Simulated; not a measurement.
# A Zn vacancy in spinel ZnGa2O4, 55 atoms, charge −2

Aim: the barrier for an atom's jump, from a relaxed start and a climbing-image band; single points by other levels frame it (PBEsol and HSE06).

Method: density functional theory, PAW datasets, plane waves.

## Step 1: The system as built

55 atoms (16 Ga, 32 O, 7 Zn); a = 8.340 Å, b = 8.340 Å, c = 8.340 Å, α = 90.00°, β = 90.00°, γ = 90.00°. All atoms were shaken off their sites by about 0.02 Å along each axis. Defect site 1: (0.875, 0.375, 0.375).

Steps to follow: (2) PBEsol relaxation at the single k point (¼, ¼, ¼), on 1 × NVIDIA GB200 with 8 threads of Arm Neoverse-V2; (3) HSE06 single point at the single k point (¼, ¼, ¼), on 1 × NVIDIA GB200 with 8 threads of Arm Neoverse-V2; (4) PBEsol band at the single k point (¼, ¼, ¼), on 1 × NVIDIA GB200 with 8 threads of Arm Neoverse-V2; (5) HSE06 single point at the single k point (¼, ¼, ¼), on 1 × NVIDIA GB200 with 8 threads of Arm Neoverse-V2.

## Step 2: Relaxing the atoms with PBEsol

Input file in.yaml:

```yaml
crystal:
  lattice:
    - [8.340016, 0.000000, 0.000000]
    - [0.000000, 8.340016, 0.000000]
    - [0.000000, 0.000000, 8.340016]
  atoms:
    - { symbol: Ga, position: [0.503215, 0.000728, 0.997864] }
    - { symbol: Ga, position: [0.754250, 0.248471, 0.000190] }
    - { symbol: Ga, position: [0.748861, 0.999204, 0.246016] }
    - { symbol: Ga, position: [0.002570, 0.497789, 0.997002] }
    - { symbol: Ga, position: [0.248932, 0.754744, 0.999416] }
    - { symbol: Ga, position: [0.995915, 0.999498, 0.497274] }
    - { symbol: Ga, position: [0.499589, 0.497815, 0.503755] }
    - { symbol: Ga, position: [0.246906, 0.244990, 0.498573] }
    - { symbol: Ga, position: [0.248278, 0.502352, 0.248965] }
    - { symbol: Ga, position: [0.498924, 0.250265, 0.252387] }
    - { symbol: Ga, position: [0.745483, 0.751014, 0.497778] }
    - { symbol: Ga, position: [0.250185, 0.996771, 0.748364] }
    - { symbol: Ga, position: [0.749935, 0.499714, 0.749087] }
    - { symbol: Ga, position: [0.001544, 0.748026, 0.248919] }
    - { symbol: Ga, position: [0.996167, 0.252570, 0.751285] }
    - { symbol: Ga, position: [0.500040, 0.747970, 0.751180] }
    - { symbol: O, position: [0.508367, 0.010032, 0.239086] }
    - { symbol: O, position: [0.739056, 0.236183, 0.240277] }
    - { symbol: O, position: [0.504908, 0.237545, 0.012744] }
    - { symbol: O, position: [0.736471, 0.006260, 0.012066] }
    - { symbol: O, position: [0.012540, 0.510807, 0.238886] }
    - { symbol: O, position: [0.237610, 0.738008, 0.239593] }
    - { symbol: O, position: [0.012123, 0.740388, 0.012312] }
    - { symbol: O, position: [0.239894, 0.510871, 0.007709] }
    - { symbol: O, position: [0.009039, 0.014741, 0.743326] }
    - { symbol: O, position: [0.241628, 0.237850, 0.735577] }
    - { symbol: O, position: [0.012079, 0.239865, 0.513821] }
    - { symbol: O, position: [0.242176, 0.011892, 0.512327] }
    - { symbol: O, position: [0.257532, 0.259429, 0.257250] }
    - { symbol: O, position: [0.492055, 0.488315, 0.258941] }
    - { symbol: O, position: [0.489715, 0.264541, 0.483980] }
    - { symbol: O, position: [0.263451, 0.491006, 0.489483] }
    - { symbol: O, position: [0.508674, 0.508637, 0.739846] }
    - { symbol: O, position: [0.739723, 0.740813, 0.737693] }
    - { symbol: O, position: [0.515216, 0.738138, 0.509466] }
    - { symbol: O, position: [0.739005, 0.510835, 0.509775] }
    - { symbol: O, position: [0.761792, 0.759244, 0.264431] }
    - { symbol: O, position: [0.985508, 0.990721, 0.263615] }
    - { symbol: O, position: [0.991920, 0.757728, 0.484811] }
    - { symbol: O, position: [0.761070, 0.988675, 0.485732] }
    - { symbol: O, position: [0.761256, 0.263500, 0.758918] }
    - { symbol: O, position: [0.988623, 0.485052, 0.761733] }
    - { symbol: O, position: [0.992729, 0.264479, 0.986939] }
    - { symbol: O, position: [0.761194, 0.488011, 0.987335] }
    - { symbol: O, position: [0.264894, 0.759221, 0.761711] }
    - { symbol: O, position: [0.487922, 0.987588, 0.761420] }
    - { symbol: O, position: [0.490579, 0.762934, 0.988677] }
    - { symbol: O, position: [0.263436, 0.991954, 0.989046] }
    - { symbol: Zn, position: [0.375917, 0.874384, 0.371679] }
    - { symbol: Zn, position: [0.373278, 0.374456, 0.876525] }
    - { symbol: Zn, position: [0.124710, 0.123374, 0.124557] }
    - { symbol: Zn, position: [0.872195, 0.875395, 0.877371] }
    - { symbol: Zn, position: [0.623406, 0.622708, 0.122686] }
    - { symbol: Zn, position: [0.624970, 0.125100, 0.626385] }
    - { symbol: Zn, position: [0.132729, 0.626097, 0.628447] }
  symmetry: { detect: false }
kpoints:
  mp_grid: { grid: [1, 1, 1], shift: [0.25, 0.25, 0.25] }
hamiltonian:
  xc: pbesol
total_charge: -2
scf:
  occupations: { method: fermi_dirac, width: 0.01 }
relax:
  f_tol: 0.03
  max_steps: 80
  escape_saddle: false
  adjacent_minimum: "off"
output:
  forces: true
  eigenvalues: true
  populations: true
  charged_corrections: { epsilon: 10.4 }
```

Run with:

```console
> dft run in.yaml --threads 8 --pin off --max-ram 118750MiB --runs-dir r --events-out ev --progress --plain --backend cuda --devices 0, --max-vram 170GiB
```

From the report of the run (the log itself wasn't saved):

```
                           item             value
                    plane waves             11363
                       k points                 1
                          bands               298
                      electrons               486
SCF iterations of the last step                 8
               free energy (eV)      -100804.3034
        E at zero smearing (eV)      -100804.3034
              Fermi energy (eV)             9.738
           largest force (eV/Å)  0.025 on atom 54
             monopole term (eV)             0.942
```

Run time: 2.8 s. Hardware: 1 × NVIDIA GB200 with 8 threads of Arm Neoverse-V2, shared host; peak host memory 1.8 GiB.

Recorded steps of the relaxation:

```
accepted step  energy change (eV)  largest force component (eV/Å)  SCF cycles
            1               0.000                           1.866           8
            2              -1.017                           0.808           6
            3              -1.315                           0.119           6
            4              -1.327                           0.016           8
```

Largest shifts, less the median shift:

```
atom  shift (Å)      dx      dy      dz
 O18      0.092  -0.051  -0.035  -0.069
Zn55      0.092  -0.075  -0.026  -0.046
 O36      0.091  -0.053   0.048   0.056
 O21      0.086   0.041   0.048  -0.058
 O27      0.083   0.044  -0.067   0.023
 O25      0.069   0.030  -0.059  -0.021
Ga11      0.065   0.041  -0.049   0.010
Ga15      0.065   0.030  -0.025  -0.052
```

Distances from the vacant site:

| atom | before (Å) | after (Å) | own shift (Å) |
| --- | --- | --- | --- |
| O36 | 1.958 | 2.052 | 0.094 |
| O27 | 1.979 | 2.055 | 0.081 |
| O21 | 1.972 | 2.056 | 0.085 |
| O18 | 1.972 | 2.058 | 0.090 |
| Ga13 | 3.450 | 3.420 | 0.031 |
| Ga11 | 3.471 | 3.421 | 0.062 |
| Ga15 | 3.451 | 3.422 | 0.061 |
| Ga14 | 3.449 | 3.423 | 0.028 |

Spacing of the frontier levels at the single k point (¼, ¼, ¼): 3.48 eV (7.993 to 11.477 eV).

## Step 3: Single point with HSE06

Input file in.yaml:

```yaml
crystal:
  lattice:
    - [8.340016, 0.000000, 0.000000]
    - [0.000000, 8.340016, 0.000000]
    - [0.000000, 0.000000, 8.340016]
  atoms:
    - { symbol: Ga, position: [0.500318, 0.999959, 0.999840] }
    - { symbol: Ga, position: [0.750507, 0.250141, 0.003893] }
    - { symbol: Ga, position: [0.750514, 0.003966, 0.249994] }
    - { symbol: Ga, position: [0.999761, 0.499371, 0.003692] }
    - { symbol: Ga, position: [0.249968, 0.749610, 0.999854] }
    - { symbol: Ga, position: [0.999731, 0.003767, 0.499280] }
    - { symbol: Ga, position: [0.504154, 0.499346, 0.499301] }
    - { symbol: Ga, position: [0.245869, 0.249990, 0.499212] }
    - { symbol: Ga, position: [0.245918, 0.499328, 0.249888] }
    - { symbol: Ga, position: [0.504413, 0.250107, 0.250050] }
    - { symbol: Ga, position: [0.750334, 0.745494, 0.499238] }
    - { symbol: Ga, position: [0.249953, 0.999894, 0.749484] }
    - { symbol: Ga, position: [0.750400, 0.499338, 0.745395] }
    - { symbol: Ga, position: [0.999701, 0.745452, 0.249926] }
    - { symbol: Ga, position: [0.999725, 0.249968, 0.745412] }
    - { symbol: Ga, position: [0.500293, 0.749565, 0.749519] }
    - { symbol: O, position: [0.508611, 0.008227, 0.237171] }
    - { symbol: O, position: [0.732851, 0.232418, 0.232344] }
    - { symbol: O, position: [0.508637, 0.237280, 0.008135] }
    - { symbol: O, position: [0.737640, 0.008216, 0.008119] }
    - { symbol: O, position: [0.017344, 0.516887, 0.232187] }
    - { symbol: O, position: [0.241601, 0.741216, 0.237003] }
    - { symbol: O, position: [0.012547, 0.741255, 0.008041] }
    - { symbol: O, position: [0.241653, 0.512184, 0.008014] }
    - { symbol: O, position: [0.012531, 0.008088, 0.741161] }
    - { symbol: O, position: [0.241574, 0.237051, 0.741115] }
    - { symbol: O, position: [0.017306, 0.232262, 0.516839] }
    - { symbol: O, position: [0.241614, 0.008102, 0.512065] }
    - { symbol: O, position: [0.263726, 0.260190, 0.260100] }
    - { symbol: O, position: [0.486460, 0.489345, 0.260015] }
    - { symbol: O, position: [0.486432, 0.260068, 0.489288] }
    - { symbol: O, position: [0.263629, 0.489305, 0.489228] }
    - { symbol: O, position: [0.508490, 0.512155, 0.741172] }
    - { symbol: O, position: [0.737456, 0.741192, 0.741134] }
    - { symbol: O, position: [0.508475, 0.741266, 0.512095] }
    - { symbol: O, position: [0.732636, 0.516918, 0.516824] }
    - { symbol: O, position: [0.760579, 0.763293, 0.260097] }
    - { symbol: O, position: [0.989746, 0.986037, 0.259993] }
    - { symbol: O, position: [0.989688, 0.763221, 0.489232] }
    - { symbol: O, position: [0.760459, 0.986049, 0.489264] }
    - { symbol: O, position: [0.760601, 0.260202, 0.763220] }
    - { symbol: O, position: [0.989703, 0.489316, 0.763143] }
    - { symbol: O, position: [0.989755, 0.260086, 0.985965] }
    - { symbol: O, position: [0.760473, 0.489365, 0.985962] }
    - { symbol: O, position: [0.261238, 0.760867, 0.760783] }
    - { symbol: O, position: [0.489052, 0.988670, 0.760761] }
    - { symbol: O, position: [0.489049, 0.760844, 0.988591] }
    - { symbol: O, position: [0.261234, 0.988689, 0.988588] }
    - { symbol: Zn, position: [0.374934, 0.874575, 0.374468] }
    - { symbol: Zn, position: [0.374921, 0.374523, 0.874459] }
    - { symbol: Zn, position: [0.123623, 0.126481, 0.126408] }
    - { symbol: Zn, position: [0.874931, 0.874526, 0.874475] }
    - { symbol: Zn, position: [0.626838, 0.623228, 0.126375] }
    - { symbol: Zn, position: [0.626872, 0.126473, 0.623183] }
    - { symbol: Zn, position: [0.123717, 0.623332, 0.623234] }
  symmetry: { detect: false }
kpoints:
  mp_grid: { grid: [1, 1, 1], shift: [0.25, 0.25, 0.25] }
hamiltonian:
  xc: hse06
total_charge: -2
scf:
  occupations: { method: fermi_dirac, width: 0.01 }
output:
  forces: true
  eigenvalues: true
  populations: true
  charged_corrections: { epsilon: 10.4 }
  eigenstates: { kpoints: [[0.25, 0.25, 0.25]], e_range: [-6.0, 6.0], localisation: true }
```

Run with:

```console
> dft run in.yaml --threads 8 --pin off --max-ram 118750MiB --runs-dir r --events-out ev --progress --plain --backend cuda --devices 0, --max-vram 170GiB
```

Only the run's report was kept, not its log:

| item | value |
| --- | --- |
| plane waves | 11363 |
| k points | 1 |
| bands | 298 |
| electrons | 486 |
| SCF iterations | 17 |
| outer exchange loops | 2 |
| free energy (eV) | -101920.6047 |
| E at zero smearing (eV) | -101920.6047 |
| Fermi energy (eV) | 9.539 |
| largest force (eV/Å) | 0.369 on atom 21 |
| monopole term (eV) | 0.942 |

Run time: 11 s. Hardware: 1 × NVIDIA GB200 with 8 threads of Arm Neoverse-V2, shared host; peak host memory 2.7 GiB.

At the single k point (¼, ¼, ¼) the filled levels end at 6.868 eV and the empty ones begin at 12.202 eV, a spacing of 5.33 eV.

Frontier states and how far they spread:

| level (eV) | spin | filling | atoms sharing it | main element | its share | largest atom |
| --- | --- | --- | --- | --- | --- | --- |
| -0.44 | both | 2.00 | 28.1 | O | 0.87 | – |
| -0.33 | both | 2.00 | 32.3 | O | 0.87 | – |
| -0.33 | both | 2.00 | 17.9 | O | 0.90 | O18 (0.16) |
| -0.33 | both | 2.00 | 17.9 | O | 0.90 | O18 (0.16) |
| -0.24 | both | 2.00 | 2.7 | O | 0.92 | O18 (0.59) |
| 0.00 | both | 2.00 | 6.1 | O | 0.92 | O21 (0.28) |
| 0.00 | both | 2.00 | 6.1 | O | 0.92 | O27 (0.36) |
| 5.33 | both | 0.00 | 52.7 | O | 0.59 | – |

The largest force by HSE06 is 0.37 eV/Å, on O21: the geometry is not this level's minimum.

[end of part 1 of 2]
